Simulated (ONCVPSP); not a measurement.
# How the qcut of the p channel shapes an ONCV potential for Ac, part 2 of 3

Aim: generate and test one potential in full, then change the qcut of the p channel and see what happens to hardness, ghosts and transferability.

ONCVPSP 4.0.1; first potential PBE, scalar-relativistic. The steps go on from the part before.

### 6 Changed: qcut of the p channel (1/bohr) = 3.1

Contents of Ac.dat:

```
# ATOM AND REFERENCE CONFIGURATION
# atsym  z   nc   nv     iexc    psfile
  Ac 89.00   13    4        4      upf
#
#   n    l    f
    1    0    2.00
    2    0    2.00
    2    1    6.00
    3    0    2.00
    3    1    6.00
    3    2   10.00
    4    0    2.00
    4    1    6.00
    4    2   10.00
    4    3   14.00
    5    0    2.00
    5    1    6.00
    5    2   10.00
    6    0    2.00
    6    1    6.00
    6    2    1.00
    7    0    2.00
#
# PSEUDOPOTENTIAL AND OPTIMIZATION
# lmax
    3
#
#   l,   rc,      ep,       ncon, nbas, qcut
    0    2.70    0.00    4    7    3.40
    1    2.05    0.00    5    9    3.10
    2    4.00    0.00    4    9    3.80
    3    4.35    0.11    3    7    2.90
#
# LOCAL POTENTIAL
# lloc, lpopt,  rc(5),   dvloc0
    4    5    1.90    3.00
#
# VANDERBILT-KLEINMAN-BYLANDER PROJECTORs
# l, nproj, debl
    0    2    0.40
    1    2    3.60
    2    2    3.50
    3    2    2.50
#
# MODEL CORE CHARGE
# icmod, fcfact, rcfact
    2    0.40    0.65
#
# LOG DERIVATIVE ANALYSIS
# epsh1, epsh2, depsh
   -3.00    5.00    0.02
#
# OUTPUT GRID
# rlmax, drl
    6.00    0.01
#
# TEST CONFIGURATIONS
# ncnf
    4
# nvcnf
#   n    l    f
    4
    6    0    2.00
    6    1    6.00
    6    2    1.00
    7    0    1.00
#
    4
    6    0    2.00
    6    1    6.00
    6    2    1.00
    7    0    0.00
#
    4
    6    0    2.00
    6    1    6.00
    6    2    0.00
    7    0    0.00
#
    4
    6    0    2.00
    6    1    6.00
    6    2    2.00
    7    0    0.00
#
```

Command:

```console
oncvpsp.x < Ac.dat > Ac.out
```

The output, Ac.out (without the consistency checks and plot data):

```text
ONCVPSP  (Optimized Norm-Conservinng Vanderbilt PSeudopotential)
scalar-relativistic version 4.0.1

[... all-electron levels as in step 2 ...]

Begin loop to  construct optimized pseudo wave functions
and semi-local pseudopoentials for all angular momenta

Calculating optimized projector #   1

 for l=   0

    Fraction of norm inside rc  0.969648
    Optimizing pswf for qcut=   3.40 a_B^-1,  ecut=   5.77 Ha
    Residual kinetic energy error=  3.56D-04 Ha

    Energy error per electron        Cutoff
         Ha          eV             Ha
         0.01000     0.27211        1.87
         0.00100     0.02721        4.91
         0.00010     0.00272       13.61
         0.00001     0.00027       18.38

Calculating optimized projector #   2

 for l=   0

    Fraction of norm inside rc  0.098845
    Optimizing pswf for qcut=   3.40 a_B^-1,  ecut=   5.77 Ha
    Residual kinetic energy error=  5.78D-04 Ha

    Energy error per electron        Cutoff
         Ha          eV             Ha
         0.01000     0.27211        1.75
         0.00100     0.02721        5.18
         0.00010     0.00272       12.24
         0.00001     0.00027       22.17

   Wellstate for l =  1  n =  8
     eigenvalue =   2.8606
     asymptotic potential =   3.3606
     half-point radius =  3.3387

Calculating optimized projector #   1

 for l=   1

    Fraction of norm inside rc  0.588024
    Optimizing pswf for qcut=   3.11 a_B^-1,  ecut=   4.82 Ha
    Residual kinetic energy error=  2.40D-02 Ha

    Energy error per electron        Cutoff
         Ha          eV             Ha
         0.01000     0.27211        8.57
         0.00100     0.02721       50.88
         0.00010     0.00272       61.59
         0.00001     0.00027       67.97

Calculating optimized projector #   2

 for l=   1

    Fraction of norm inside rc  0.123200
    Optimizing pswf for qcut=   3.11 a_B^-1,  ecut=   4.82 Ha
    Residual kinetic energy error=  9.88D-02 Ha

    Energy error per electron        Cutoff
         Ha          eV             Ha
         0.01000     0.27211       11.28
         0.00100     0.02721       32.74
         0.00010     0.00272       56.33
         0.00001     0.00027       73.78

   Wellstate for l =  2  n = 11
     eigenvalue =   3.4172
     asymptotic potential =   3.9172
     half-point radius =  6.8090

Calculating optimized projector #   1

 for l=   2

    Fraction of norm inside rc  0.684140
    Optimizing pswf for qcut=   3.81 a_B^-1,  ecut=   7.24 Ha
    Residual kinetic energy error=  3.33D-08 Ha

    Energy error per electron        Cutoff
         Ha          eV             Ha
         0.01000     0.27211        2.69
         0.00100     0.02721        3.86
         0.00010     0.00272        4.85
         0.00001     0.00027        5.66

Calculating optimized projector #   2

 for l=   2

    Fraction of norm inside rc  0.197882
    Optimizing pswf for qcut=   3.81 a_B^-1,  ecut=   7.24 Ha
    Residual kinetic energy error=  1.14D-04 Ha

    Energy error per electron        Cutoff
         Ha          eV             Ha
         0.01000     0.27211        5.27
         0.00100     0.02721        5.96
         0.00010     0.00272        7.96
         0.00001     0.00027       21.20

WARNING wellstate: localized bound state found for n= 5 l= 3
WARNING this state with energy  0.00110515
WARNING will be used for the first projector

   Wellstate for l =  3  n = 10
     eigenvalue =   2.5011
     asymptotic potential =   3.0011
     half-point radius =  7.5922

Calculating optimized projector #   1

 for l=   3

    Fraction of norm inside rc  0.913471
    Optimizing pswf for qcut=   2.90 a_B^-1,  ecut=   4.21 Ha
    Residual kinetic energy error=  2.02D-03 Ha

    Energy error per electron        Cutoff
         Ha          eV             Ha
         0.01000     0.27211        3.70
         0.00100     0.02721        6.07
         0.00010     0.00272       69.50

Calculating optimized projector #   2

 for l=   3

    Fraction of norm inside rc  0.227747
    Optimizing pswf for qcut=   2.90 a_B^-1,  ecut=   4.21 Ha
    Residual kinetic energy error=  1.52D-03 Ha

    Energy error per electron        Cutoff
         Ha          eV             Ha
         0.01000     0.27211        3.86
         0.00100     0.02721        4.46
         0.00010     0.00272       16.54
         0.00001     0.00027       31.35

Construct Vanderbilt / Kleinmman-Bylander projectors

B matrix Hermiticity error, ll=   0
   1   2    1.1116E-04

  Orthonormal projector coefficients  3.0151E+00  8.1050E-01

B matrix Hermiticity error, ll=   1
   1   2   -4.2427E-04

  Orthonormal projector coefficients  4.4160E+00  1.9775E+00

B matrix Hermiticity error, ll=   2
   1   2    1.3382E-04

  Orthonormal projector coefficients  1.7096E+00  4.3704E-01

B matrix Hermiticity error, ll=   3
   1   2    1.7159E-04

  Orthonormal projector coefficients  1.0254E+00 -8.9686E-01

Model core correction analysis
  based on d2Exc/dn_idn_j

d2excae - all-electron derivatives

   -2.400553D-02   -1.917615D-02   -4.798651D-03   -1.555700D-03
   -1.917606D-02   -2.098696D-02   -9.596428D-03   -3.182762D-03
   -4.798462D-03   -9.596299D-03   -1.637827D-02   -1.598798D-02
   -1.555406D-03   -3.181890D-03   -1.598486D-02   -2.197228D-02

d2excps - pseudofunction derivatives with no core correction

   -4.071895D-02   -2.301075D-02   -5.723312D-03   -3.443342D-03
   -2.301180D-02   -2.342190D-02   -1.011021D-02   -3.579574D-03
   -5.723273D-03   -1.011006D-02   -1.634469D-02   -1.610243D-02
   -3.444298D-03   -3.578691D-03   -1.609931D-02   -2.218319D-02

rms 2nd derivative error    4.503057E-03

amplitude prefactor, scale prefactor
   15.6176    1.1077

d2excps - pseudofunction derivatives with core correction

   -1.961250D-02   -1.687737D-02   -5.088853D-03   -1.390742D-03
   -1.687697D-02   -2.146314D-02   -1.005234D-02   -3.032397D-03
   -5.088671D-03   -1.005222D-02   -1.640571D-02   -1.603470D-02
   -1.390431D-03   -3.031502D-03   -1.603158D-02   -2.197235D-02

rms 2nd derivative error    1.387096E-03

Pseudoatom total energy  -30.020325

Diagnostic tests using Vanderbilt-Kleinman-Bylander pseudopotentials
  1 or more projectors used as specified by nproj input data

   l    rcore       rmatch      e in        delta e   norm test  slope test

   0   2.7000004   2.7819783  -1.4915869   0.0000007   1.0001095   1.0001020
   0   2.7000004   2.7819783  -0.1449787   0.0000008   1.0000232   1.0000192

   1   2.0504856   2.1127428  -0.7394488  -0.0000041   1.0000679   1.0000835
   1   2.0504856   2.1127428   2.8605512   0.0000731   1.0004035   1.0004035

   2   4.0071035   4.1287678  -0.0827704  -0.0000000   1.0000216   1.0000239
   2   4.0071035   4.1287678   3.4172296   0.0000221   1.0001408   1.0001408

   3   4.3571478   4.4894402   0.0011051  -0.0000464   0.9989426   0.9989426
run_diag: lschvkbbe ERROR   2   7   3  60  2.50110514E+00  2.80121566E+00
   3   4.3571478   4.4894402   2.5011051   0.3001105   0.5243781   3.0111009

 Testing for bound ghosts
   n   l    E NL Schr. Eq   E Basis Diag.   E Cutoff

   1   0       -1.491586       -1.491576     26.22
   2   0       -0.144978       -0.135495     26.22

   2   1       -0.739453       -0.739254     93.87

   3   2       -0.082770       -0.082568     27.60

 Testing for highly-localized positive-energy ghosts
       l    <radius>/rc     E Basis Diag.   E Cutoff

Test configuration 0

   n   l     f        eae           eps        diff
   1   0  2.0000-3936.75964276
   2   0  2.0000 -726.74668647
   2   1  6.0000 -609.96296862
   3   0  2.0000 -181.22699204
   3   1  6.0000 -148.53842503
   3   2 10.0000 -118.81100840
   4   0  2.0000  -45.03128508
   4   1  6.0000  -34.34518221
   4   2 10.0000  -23.12434158
   4   3 14.0000  -11.05274549
   5   0  2.0000   -9.65715540
   5   1  6.0000   -6.43603385
   5   2 10.0000   -2.94468589
   6   0  2.0000   -1.49158693   -1.49158619    7.37D-07
   6   1  6.0000   -0.73944880   -0.73945290   -4.10D-06
   6   2  1.0000   -0.08277037   -0.08277040   -3.25D-08
   7   0  2.0000   -0.14497874   -0.14497793    8.09D-07

    Total energies and differences
      AE_ref= -2.57038766D+04  AE_tst= -2.57038766D+04  dif=  0.00D+00
      PS_ref= -3.00203249D+01  PS_tst= -3.00203249D+01  dif= -5.68D-14
      PSP excitation error=  5.68D-14

Test configuration 1

   n   l     f        eae           eps        diff
   1   0  2.0000-3936.97444227
   2   0  2.0000 -726.96091656
   2   1  6.0000 -610.17719622
   3   0  2.0000 -181.44124361
   3   1  6.0000 -148.75267554
   3   2 10.0000 -119.02522792
   4   0  2.0000  -45.24551349
   4   1  6.0000  -34.55939204
   4   2 10.0000  -23.33852785
   4   3 14.0000  -11.26693063
   5   0  2.0000   -9.87109469
   5   1  6.0000   -6.64983989
   5   2 10.0000   -3.15813610
   6   0  2.0000   -1.70407783   -1.70576151   -1.68D-03
   6   1  6.0000   -0.95085297   -0.95096371   -1.11D-04
   6   2  1.0000   -0.27369279   -0.27349750    1.95D-04
   7   0  1.0000   -0.31870128   -0.31887754   -1.76D-04

    Total energies and differences
      AE_ref= -2.57038766D+04  AE_tst= -2.57036466D+04  dif=  2.30D-01
      PS_ref= -3.00203249D+01  PS_tst= -2.97901522D+01  dif=  2.30D-01
      PSP excitation error= -1.38D-04

Test configuration 2

   n   l     f        eae           eps        diff
   1   0  2.0000-3937.22573634
   2   0  2.0000 -727.21147405
   2   1  6.0000 -610.42774363
   3   0  2.0000 -181.69177052
   3   1  6.0000 -149.00319744
   3   2 10.0000 -119.27572272
   4   0  2.0000  -45.49592035
   4   1  6.0000  -34.80975974
   4   2 10.0000  -23.58885545
   4   3 14.0000  -11.51725124
   5   0  2.0000  -10.12084807
   5   1  6.0000   -6.89931924
   5   2 10.0000   -3.40697541
   6   0  2.0000   -1.95050922   -1.95489360   -4.38D-03
   6   1  6.0000   -1.19388860   -1.19427515   -3.87D-04
   6   2  1.0000   -0.49092224   -0.49045081    4.71D-04

    Total energies and differences
      AE_ref= -2.57038766D+04  AE_tst= -2.57032332D+04  dif=  6.43D-01
      PS_ref= -3.00203249D+01  PS_tst= -2.93762625D+01  dif=  6.44D-01
      PSP excitation error= -6.04D-04

Test configuration 3

psatom: WARNING lschvkbb convergence error n,l,iter=   3   2   4
ea(ii),et,emin,emax -8.947771E-02 -9.842548E-02 -9.842548E-02 -9.842548E-02
run_config: WARNING for fully non-local PS atom, stg. 1
 WARNING no output for configuration 4

Test configuration 4

   n   l     f        eae           eps        diff
   1   0  2.0000-3936.93076610
   2   0  2.0000 -726.91523842
   2   1  6.0000 -610.13154825
   3   0  2.0000 -181.39586636
   3   1  6.0000 -148.70731154
   3   2 10.0000 -118.97969892
   4   0  2.0000  -45.20044210
   4   1  6.0000  -34.51432477
   4   2 10.0000  -23.29342270
   4   3 14.0000  -11.22184591
   5   0  2.0000   -9.82628622
   5   1  6.0000   -6.60505412
   5   2 10.0000   -3.11300546
   6   0  2.0000   -1.65983755   -1.66580572   -5.97D-03
   6   1  6.0000   -0.91123768   -0.91203455   -7.97D-04
   6   2  2.0000   -0.24712328   -0.24679334    3.30D-04

    Total energies and differences
      AE_ref= -2.57038766D+04  AE_tst= -2.57035988D+04  dif=  2.78D-01
      PS_ref= -3.00203249D+01  PS_tst= -2.97413816D+01  dif=  2.79D-01
      PSP excitation error= -1.06D-03
```

Run time: 4.8 s. Hardware: 1 thread of Intel Xeon 6975P-C, shared host.

The projector energies used in the f channel were 0.001, 2.501 Ha; the program set a typed value aside.

1 test gave no usable energy difference (6s2 6p6 6d0 7s0).

The tests as a table, with energies relative to 6s2 6p6 6d1 7s2.

```tsv
valence configuration	charge	ΔE all-electron (eV)	error AE − PS (meV)
6s2 6p6 6d1 7s1	+1	6.260	-3.8
6s2 6p6 6d1 7s0	+2	17.509	-16
6s2 6p6 6d2 7s0	+1	7.562	-29
```

Against the first potential, the loose cutoff goes from 16 Ha to 51 Ha, the largest error in the tests that it solved is -29 meV (6s2 6p6 6d2 7s0) and there is no bound ghost.

(Continued in part 3 of 3.)
